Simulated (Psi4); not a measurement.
# C4F6 (SMILES FC1=C(F)C(F)(F)C1(F)F) at wB97X-V/def2-SVP, part 2 of 2

Psi4 1.11. The steps go on from the part before.

## (3) The doublet cation at the same level

Input file run.py:

```python
import numpy as np
from ase.calculators.psi4 import Psi4
from ase import Atoms

mol = Atoms(['F', 'C', 'C', 'F', 'C', 'F', 'F', 'C', 'F', 'F'], positions=[
    [-0.072120, -2.316230, 0.763630],
    [-0.087540, -1.109800, 0.277030],
    [-0.606330, -0.538520, -0.811440],
    [-1.305940, -0.957560, -1.825060],
    [-0.097240, 0.828870, -0.479530],
    [-1.021680, 1.768480, -0.236800],
    [0.801770, 1.353470, -1.323900],
    [0.512470, 0.157580, 0.799350],
    [0.026610, 0.614420, 1.961950],
    [1.849980, 0.199290, 0.874760],
])
calc = Psi4(atoms=mol, method='wb97x-v', basis='def2-SVP', memory='2200MB', num_threads=1, charge=1, multiplicity=2, label='c4f6', reference='uks')
calc.psi4.set_options({'puream': True, 'e_convergence': 1e-09, 'd_convergence': 1e-08, 'scf_type': 'pk', 'dft_radial_points': 99, 'dft_spherical_points': 590, 'maxiter': 100})
mol.calc = calc

print(f'energy: {mol.get_potential_energy():.6f} eV')
```

The run is started by

```console
python run.py
```

c4f6.dat:

```text
=> Loading Basis Set <=

    Name: DEF2-SVP
    Role: ORBITAL
    Keyword: BASIS

         ---------------------------------------------------------
                                   SCF
                              UKS Reference
                        1 Threads,   2098 MiB Core
         ---------------------------------------------------------

  ==> Geometry <==

    Molecular point group: c1
    Full point group: C1

    Geometry (in Angstrom), charge = 1, multiplicity = 2:

       Center              X                  Y                   Z               Mass
    ------------   -----------------  -----------------  -----------------  -----------------
         F           -0.084155619770    -2.344824488060     0.754360332324    18.998403162730
         C           -0.099575619770    -1.138394488060     0.267760332324    12.000000000000
         C           -0.618365619770    -0.567114488060    -0.820709667676    12.000000000000
         F           -1.317975619770    -0.986154488060    -1.834329667676    18.998403162730
         C           -0.109275619770     0.800275511940    -0.488799667676    12.000000000000
         F           -1.033715619770     1.739885511940    -0.246069667676    18.998403162730
         F            0.789734380230     1.324875511940    -1.333169667676    18.998403162730
         C            0.500434380230     0.128985511940     0.790080332324    12.000000000000
         F            0.014574380230     0.585825511940     1.952680332324    18.998403162730
         F            1.837944380230     0.170695511940     0.865490332324    18.998403162730

  Running in c1 symmetry.

  Rotational constants: A =      0.04929  B =      0.04844  C =      0.03291 [cm^-1]
  Rotational constants: A =   1477.70331  B =   1452.23229  C =    986.64868 [MHz]
  Nuclear repulsion =  597.085670725321961

  Charge       = 1
  Multiplicity = 2
  Electrons    = 77
  Nalpha       = 39
  Nbeta        = 38

  ==> Algorithm <==

  SCF Algorithm Type is PK.
  DIIS enabled.
  MOM disabled.
  Fractional occupation disabled.
  Guess Type is SAD.
  Energy threshold   = 1.00e-09
  Density threshold  = 1.00e-08
  Integral threshold = 1.00e-12

  ==> Primary Basis <==

  Basis Set: DEF2-SVP
    Blend: DEF2-SVP
    Number of shells: 60
    Number of basis functions: 140
    Number of Cartesian functions: 150
    Spherical Harmonics?: true
    Max angular momentum: 2

  ==> DFT Potential <==

   => LibXC <=

    Version 7.1.2

   => Composite Functional: WB97X-V <=

    wB97X-V Hyb-GGA Exchange-Correlation Functional

    Deriv               =              1
    GGA                 =           TRUE
    Meta                =          FALSE

    Exchange Hybrid     =           TRUE
    MP2 Hybrid          =          FALSE

   => Exchange-Correlation Functionals <=

    1.0000   wB97X-V range-separated functional

   => Exact (HF) Exchange <=

    0.8330            HF,LR [omega = 0.3000]
    0.1670               HF

   => LibXC Density Thresholds  <==

    XC_HYB_GGA_XC_WB97X_V:  1.00E-14

   => VV10 Non-Local Parameters <=

    VV10 B              =     6.0000E+00
    VV10 C              =     1.0000E-02

   => Molecular Quadrature <=

    Radial Scheme          =       TREUTLER
    Pruning Scheme         =           NONE
    Nuclear Scheme         =       TREUTLER

    Blocking Scheme        =         OCTREE
    BS radius alpha        =              1
    Pruning alpha          =              1
    Radial Points          =             99
    Spherical Points       =            590
    Total Points           =         544393
    Total Blocks           =           3904
    Max Points             =            256
    Max Functions          =            134
    Weights Tolerance      =       1.00E-15

  ==> Integral Setup <==

  Using in-core PK algorithm.
   Calculation information:
      Number of atoms:                  10
      Number of AO shells:              60
      Number of primitives:            120
      Number of atomic orbitals:       150
      Number of basis functions:       140

      Integral cutoff                 1.00e-12
      Number of threads:                 1

  Performing in-core PK
  Using 146140155 doubles for integral storage.
  We computed 1283874 shell quartets total.
  Whereas there are 1675365 unique shell quartets.

  Computing range-separated integrals for PK
  We computed 1283874 wK shell quartets total.
  Whereas there are 1675365 wK unique shell quartets.

  ==> DiskJK: Disk-Based J/K Matrices <==

    J tasked:                  Yes
    K tasked:                  Yes
    wK tasked:                 Yes
    Omega:               3.000E-01
    Memory [MiB]:             1416
    Schwarz Cutoff:          1E-12

  Cached 10.0% of DFT collocation blocks in 0.149 [GiB].

  Minimum eigenvalue in the overlap matrix is 1.7769856609E-04.
  Reciprocal condition number of the overlap matrix is 3.1227019492E-05.
    Using symmetric orthogonalization.

  ==> Pre-Iterations <==

  SCF Guess: Superposition of Atomic Densities via on-the-fly atomic UHF (no occupation information).

   -------------------------
    Irrep   Nso     Nmo
   -------------------------
     A        140     140
   -------------------------
    Total     140     140
   -------------------------

  ==> Iterations <==

                        Total Energy        Delta E     RMS |[F,P]|

   @UKS iter SAD:  -750.52491431544024   -7.50525e+02   0.00000e+00
   @UKS iter   1:  -750.01065091075009    5.14263e-01   4.14914e-03 ADIIS/DIIS
   @UKS iter   2:  -750.00810611465658    2.54480e-03   4.52351e-03 ADIIS/DIIS
   @UKS iter   3:  -750.13869146718991   -1.30585e-01   6.22935e-04 ADIIS/DIIS
   @UKS iter   4:  -750.14119712335298   -2.50566e-03   1.49812e-04 ADIIS/DIIS
   @UKS iter   5:  -750.14139343094041   -1.96308e-04   7.35382e-05 DIIS
   @UKS iter   6:  -750.14143941248847   -4.59815e-05   1.84900e-05 DIIS
   @UKS iter   7:  -750.14144347094054   -4.05845e-06   7.32443e-06 DIIS
   @UKS iter   8:  -750.14144455908672   -1.08815e-06   1.26319e-06 DIIS
   @UKS iter   9:  -750.14144462572392   -6.66372e-08   4.67600e-07 DIIS
   @UKS iter  10:  -750.14144464072024   -1.49963e-08   2.52883e-07 DIIS
   @UKS iter  11:  -750.14144465091965   -1.01994e-08   2.27720e-07 DIIS
   @UKS iter  12:  -750.14144465487311   -3.95346e-09   2.40102e-07 DIIS
   @UKS iter  13:  -750.14144463231003    2.25631e-08   1.40178e-07 DIIS
   @UKS iter  14:  -750.14144462620368    6.10635e-09   7.72523e-08 DIIS
   @UKS iter  15:  -750.14144462601837    1.85310e-10   4.45363e-08 DIIS
   @UKS iter  16:  -750.14144462607612   -5.77529e-11   2.62297e-08 DIIS
   @UKS iter  17:  -750.14144462610739   -3.12639e-11   1.34805e-08 DIIS
   @UKS iter  18:  -750.14144462612239   -1.50067e-11   5.29621e-09 DIIS
  Energy and wave function converged.

  ==> Post-Iterations <==

   Electrons on quadrature grid:
      Nalpha   =   39.0000000704 ; deviation = 7.041e-08
      Nbeta    =   38.0000000756 ; deviation = 7.561e-08
      Ntotal   =   77.0000001460 ; deviation = 1.460e-07

   @Spin Contamination Metric:   3.741626400E-03
   @S^2 Expected:                7.500000000E-01
   @S^2 Observed:                7.537416264E-01
   @S   Expected:                5.000000000E-01
   @S   Observed:                5.000000000E-01

    Orbital Energies [Eh]
    ---------------------

    Alpha Occupied:

       1A    -25.073659     2A    -25.073644     3A    -25.073536
       4A    -25.073520     5A    -25.067131     6A    -25.066957
       7A    -10.776756     8A    -10.776728     9A    -10.680190
      10A    -10.679413    11A     -1.681562    12A     -1.661154
      13A     -1.633962    14A     -1.626520    15A     -1.606483
      16A     -1.595283    17A     -1.344652    18A     -1.102572
      19A     -1.088227    20A     -0.996582    21A     -0.993175
      22A     -0.987958    23A     -0.976497    24A     -0.933157
      25A     -0.931139    26A     -0.925647    27A     -0.875238
      28A     -0.853481    29A     -0.846610    30A     -0.842041
      31A     -0.836277    32A     -0.835767    33A     -0.817153
      34A     -0.799008    35A     -0.785254    36A     -0.783051
      37A     -0.768840    38A     -0.711282    39A     -0.647526

    Alpha Virtual:

      40A     -0.183926    41A     -0.114060    42A     -0.076713
      43A     -0.011368    44A      0.009505    45A      0.029897
      46A      0.044370    47A      0.063833    48A      0.147889
      49A      0.207990    50A      0.216506    51A      0.280089
      52A      0.281059    53A      0.313420    54A      0.319775
      55A      0.358709    56A      0.364685    57A      0.392837
      58A      0.398719    59A      0.407643    60A      0.479085
      61A      0.541302    62A      0.541713    63A      0.555478
      64A      0.576857    65A      0.659939    66A      0.759120
      67A      0.887411    68A      0.936487    69A      0.968300
      70A      1.004387    71A      1.016009    72A      1.053667
      73A      1.091259    74A      1.105507    75A      1.140615
      76A      1.190644    77A      1.196847    78A      1.211687
      79A      1.252112    80A      1.253771    81A      1.300854
      82A      1.301357    83A      1.304023    84A      1.307749
      85A      1.363456    86A      1.382258    87A      1.409714
      88A      1.488170    89A      1.488708    90A      1.501153
      91A      1.634658    92A      1.662684    93A      1.695792
      94A      1.699053    95A      1.739495    96A      1.758052
      97A      1.771567    98A      1.842568    99A      1.902174
     100A      1.905663   101A      1.910050   102A      1.994807
     103A      2.008603   104A      2.083863   105A      2.125248
     106A      2.132294   107A      2.144800   108A      2.260479
     109A      2.394346   110A      2.541144   111A      2.881607
     112A      2.884965   113A      2.889143   114A      2.890038
     115A      2.898639   116A      2.899365   117A      2.907097
     118A      2.917406   119A      2.921765   120A      2.930621
     121A      2.932395   122A      2.944907   123A      2.955947
     124A      3.008181   125A      3.095667   126A      3.110696
     127A      3.161429   128A      3.207266   129A      3.238872
     130A      3.245336   131A      3.310103   132A      3.325290
     133A      3.418088   134A      3.537383   135A      3.556338
     136A      3.598746   137A      3.664726   138A      3.672867
     139A      3.750950   140A      3.876938

    Beta Occupied:

       1A    -25.070278     2A    -25.070259     3A    -25.070154
       4A    -25.070130     5A    -25.065509     6A    -25.065335
       7A    -10.774039     8A    -10.773980     9A    -10.678740
      10A    -10.677994    11A     -1.673570    12A     -1.653683
      13A     -1.630104    14A     -1.622697    15A     -1.598055
      16A     -1.586899    17A     -1.334142    18A     -1.084779
      19A     -1.075043    20A     -0.987732    21A     -0.986531
      22A     -0.971294    23A     -0.967165    24A     -0.928693
      25A     -0.924203    26A     -0.918452    27A     -0.872075
      28A     -0.839372    29A     -0.837977    30A     -0.835073
      31A     -0.818043    32A     -0.804595    33A     -0.793513
      34A     -0.791524    35A     -0.777276    36A     -0.756764
      37A     -0.743197    38A     -0.645233

    Beta Virtual:

      39A     -0.456370    40A     -0.180752    41A     -0.107762
      42A     -0.069930    43A      0.014373    44A      0.021880
      45A      0.033802    46A      0.052145    47A      0.074612
      48A      0.152682    49A      0.219792    50A      0.222034
      51A      0.284254    52A      0.285647    53A      0.315186
      54A      0.327744    55A      0.363055    56A      0.367384
      57A      0.394963    58A      0.403749    59A      0.409793
      60A      0.483850    61A      0.545460    62A      0.546246
      63A      0.557320    64A      0.581188    65A      0.664168
      66A      0.761577    67A      0.901768    68A      0.942058
      69A      0.971270    70A      1.007760    71A      1.018228
      72A      1.055790    73A      1.092632    74A      1.108892
      75A      1.148380    76A      1.200106    77A      1.200419
      78A      1.220802    79A      1.255205    80A      1.257020
      81A      1.302530    82A      1.305755    83A      1.308463
      84A      1.316445    85A      1.372241    86A      1.385372
      87A      1.421019    88A      1.492644    89A      1.493816
      90A      1.507534    91A      1.641177    92A      1.665626
      93A      1.700953    94A      1.707580    95A      1.746255
      96A      1.761690    97A      1.777668    98A      1.845460
      99A      1.908645   100A      1.910258   101A      1.914002
     102A      1.999741   103A      2.011659   104A      2.086807
     105A      2.128991   106A      2.139596   107A      2.152887
     108A      2.269859   109A      2.401706   110A      2.548009
     111A      2.889538   112A      2.893015   113A      2.898034
     114A      2.899311   115A      2.903947   116A      2.905721
     117A      2.915272   118A      2.922038   119A      2.929697
     120A      2.937806   121A      2.940390   122A      2.948431
     123A      2.962827   124A      3.010807   125A      3.102412
     126A      3.119465   127A      3.165339   128A      3.216155
     129A      3.244316   130A      3.253775   131A      3.313271
     132A      3.328528   133A      3.421942   134A      3.542134
     135A      3.561416   136A      3.603058   137A      3.667006
     138A      3.677681   139A      3.755033   140A      3.879703

    Final Occupation by Irrep:
              A
    DOCC [    38 ]
    SOCC [     1 ]
    NA   [    39 ]
    NB   [    38 ]

  @UKS Final Energy:  -750.14144462612239

   => Energetics <=

    Nuclear Repulsion Energy =            597.0856707253219611
    One-Electron Energy =               -2207.2623924209660800
    Two-Electron Energy =                 919.9830151770015618
    DFT Exchange-Correlation Energy =     -60.2579186897224162
    Empirical Dispersion Energy =           0.0000000000000000
    VV10 Nonlocal Energy =                  0.3101805822425643
    Total Energy =                       -750.1414446261223929

  UHF NO Occupations:
  HONO-2 :   37  A 1.9995220
  HONO-1 :   38  A 1.9991924
  HONO-0 :   39  A 1.0000000
  LUNO+0 :   40  A 0.0008076
  LUNO+1 :   41  A 0.0004780
  LUNO+2 :   42  A 0.0001647
  LUNO+3 :   43  A 0.0001600

Computation Completed

Properties will be evaluated at   0.000000,   0.000000,   0.000000 [a0]

Properties computed using the SCF density matrix

 Multipole Moments:

 ------------------------------------------------------------------------------------
     Multipole            Electronic (a.u.)      Nuclear  (a.u.)        Total (a.u.)
 ------------------------------------------------------------------------------------

 L = 1.  Multiply by 2.5417464519 to convert [e a0] to [Debye]
 Dipole X            :          0.0998960           -0.1947142           -0.0948182
 Dipole Y            :          0.2372953           -0.4625295           -0.2252342
 Dipole Z            :          0.0769142           -0.1499575           -0.0730432
 Magnitude           :                                                    0.2550613

 ------------------------------------------------------------------------------------

	total time  =        526 seconds =       8.77 minutes
```

On the terminal:

```text
energy: -20412.388423 eV
```

Run time: 8.8 min. Hardware: 1 thread of Intel Xeon Platinum 8259CL at 2.50GHz (Skylake/Cascade Lake), shared host; peak memory 1.5 GiB.

## (4) Outcome

This closing draws on all 2 parts.

At wB97X-V/def2-SVP:

```
                                          quantity          value
                        singlet C4F6: total energy  -750.59037 Eh
                       singlet C4F6: dipole moment         1.33 D
                         singlet C4F6: HOMO energy      -11.21 eV
                         singlet C4F6: LUMO energy        1.56 eV
                       singlet C4F6: HOMO–LUMO gap       12.77 eV
                      doublet cation: total energy  -750.14144 Eh
doublet cation: HOMO energy (highest over α and β)      -17.56 eV
 doublet cation: LUMO energy (lowest over α and β)      -12.42 eV
                              doublet cation: ⟨S²⟩          0.754
vertical ionisation energy (to the doublet cation)      12.216 eV
```

The vertical ionisation energy comes to 12.22 eV (1179 kJ/mol). −ε(HOMO) before ionisation, 11.21 eV, is 1.01 eV below this ionisation energy.
